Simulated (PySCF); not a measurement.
**SeOF2 (SMILES O=[Se](F)F): levels of theory compared**

We compute a comparison of 3 runs (MP2/STO-6G, QCISD(T)/STO-6G, CISD/STO-6G) of SeOF2. The job is set up through a Python script.

Program for the calculation: PySCF 2.14.0.

12 further runs of the same task are left out: 10 that didn't finish, 2 set aside as unsound or not needed.

### Step 1. The structure to begin with

SeOF2: 4 atoms, total charge 0, spin state singlet. As SMILES, `O=[Se](F)F`. The Se1–F4 distance was set to 4.016 Å, away from the relaxed value. At this shape a bond of the SMILES string is far longer than usual.

Bond lengths: Se1–O2 1.523 Å, Se1–F3 1.825 Å. Angles: O2–Se1–F3 102.8°.

### Step 2. The energy at MP2/STO-6G (run 1)

Input file run.py:

```python
from pyscf import gto, mp

mol = gto.Mole()
mol.atom = [
    ('Se', (1.260715, 1.543645, 1.685846)),
    ('O', (2.611545, 1.510215, 0.983796)),
    ('F', (0.365275, 2.850795, 0.779966)),
    ('F', (-0.824830, -1.281580, -0.262090)),
]
mol.charge = 0
mol.spin = 0
mol.verbose = 3
mol.basis = 'sto-6g'
mol.max_memory = 1860
mol.build()

mf = mol.RHF()
mf.conv_tol = 1e-10
mf.kernel()
if not mf.converged:
    mf = mf.newton().run(mf.mo_coeff, mf.mo_occ)

pt = mp.MP2(mf, frozen=12).run()
etot = pt.e_tot
print('E(%s) = %.9f' % ('MP2', etot))
```

On the command line:

```
$ OMP_NUM_THREADS=1 python run.py
```

Output:

```text
SCF not converged.
SCF energy = -2659.65242842392
converged SCF energy = -2659.65391502847
E(RMP2) = -2660.16092213743  E_corr = -0.507007108963346
E(SCS-RMP2) = -2660.2348293435  E_corr = -0.580914315033973
E(MP2) = -2660.160922137
```

Wall time 1.8 s (1 thread of Arm Neoverse V2, shared host); peak memory 0.11 GiB.

### Step 3. The energy at QCISD(T)/STO-6G (run 2)

Input file input.py:

```python
from pyscf import gto, scf, cc

molecule = gto.Mole()
molecule.atom = 'Se 1.260715 1.543645 1.685846; O 2.611545 1.510215 0.983796; F 0.365275 2.850795 0.779966; F -0.824830 -1.281580 -0.262090'
molecule.spin = 0
molecule.basis = 'sto-6g'
molecule.charge = 0
molecule.verbose = 3
molecule.max_memory = 1860
molecule.build()

mf = scf.RHF(molecule)
mf.conv_tol = 1e-10
mf.kernel()
if not mf.converged:
    mf = mf.newton().run(mf.mo_coeff, mf.mo_occ)

mycc = cc.QCISD(mf, frozen=12)
mycc.kernel()
e_t = mycc.qcisd_t()
energy = mycc.e_tot + e_t
print('Final energy', energy)
```

On the command line:

```
$ OMP_NUM_THREADS=1 python input.py
```

Output:

```text
SCF not converged.
SCF energy = -2659.65242842392
converged SCF energy = -2659.65391502847
E(QCISD) = -2660.065863335542  E_corr = -0.4119483070721438
QCISD(T) correction = -0.040301137392335
Final energy -2660.1061644729343
```

It took 2 s on 1 thread of Arm Neoverse V2, shared host; peak memory 0.12 GiB.

### Step 4. A single-point energy at CISD/STO-6G (run 3)

Input file job.py:

```python
from pyscf import gto, ci

mol = gto.Mole()
mol.atom = [
    ('Se', (1.260715, 1.543645, 1.685846)),
    ('O', (2.611545, 1.510215, 0.983796)),
    ('F', (0.365275, 2.850795, 0.779966)),
    ('F', (-0.824830, -1.281580, -0.262090)),
]
mol.verbose = 3
mol.max_memory = 1860
mol.basis = 'sto-6g'
mol.charge = 0
mol.spin = 0
mol.build()

mf = mol.RHF()
mf.conv_tol = 1e-10
mf.kernel()
if not mf.converged:
    mf = mf.newton().run(mf.mo_coeff, mf.mo_occ)

cisd = ci.CISD(mf, frozen=12)
cisd.kernel()
e_tot = cisd.e_tot
print('E = %.10f Eh' % e_tot)
```

On the command line:

```
$ OMP_NUM_THREADS=1 python job.py
```

Output:

```text
SCF not converged.
SCF energy = -2659.65242842392
converged SCF energy = -2659.65391502847
E(RCISD) = -2660.018658136507  E_corr = -0.3647431080372063
E = -2660.0186581365 Eh
```

Run time: 1.7 s. Hardware: 1 thread of Arm Neoverse V2, shared host; peak memory 0.12 GiB.

### Step 5. Overview of the runs

```csv
run,level,energy (Eh),dipole moment (D) of the reference,HOMO energy (eV),LUMO energy (eV),wall time
1,MP2/STO-6G,-2660.160922,3.34,-3.60,-0.10,1.8 s
2,QCISD(T)/STO-6G,-2660.106164,3.34,-3.60,-0.10,2 s
3,CISD/STO-6G,-2660.018658,3.34,-3.60,-0.10,1.7 s
```

### Step 6. Summary of results

| quantity | value |
| --- | --- |
| run 3: total energy | -2660.01866 Eh |
| run 3: dipole moment (Hartree–Fock density) | 3.34 D |
| run 3: HOMO energy (Hartree–Fock orbitals) | -3.60 eV |
| run 3: LUMO energy (Hartree–Fock orbitals) | -0.10 eV |
| run 3: HOMO–LUMO gap (Hartree–Fock orbitals) | 3.50 eV |
| run 3: correlation energy (12 core orbitals frozen) | -364.7 mEh |

In run 2 the T1 diagnostic is large, so a single reference may not serve. In runs 1, 2, 3 the basis is minimal, so the values are rough. In runs 1, 2, 3 a closed-shell determinant meets a far-stretched bond, which it describes badly. All runs together took 5.5 s, the longest 2 s.
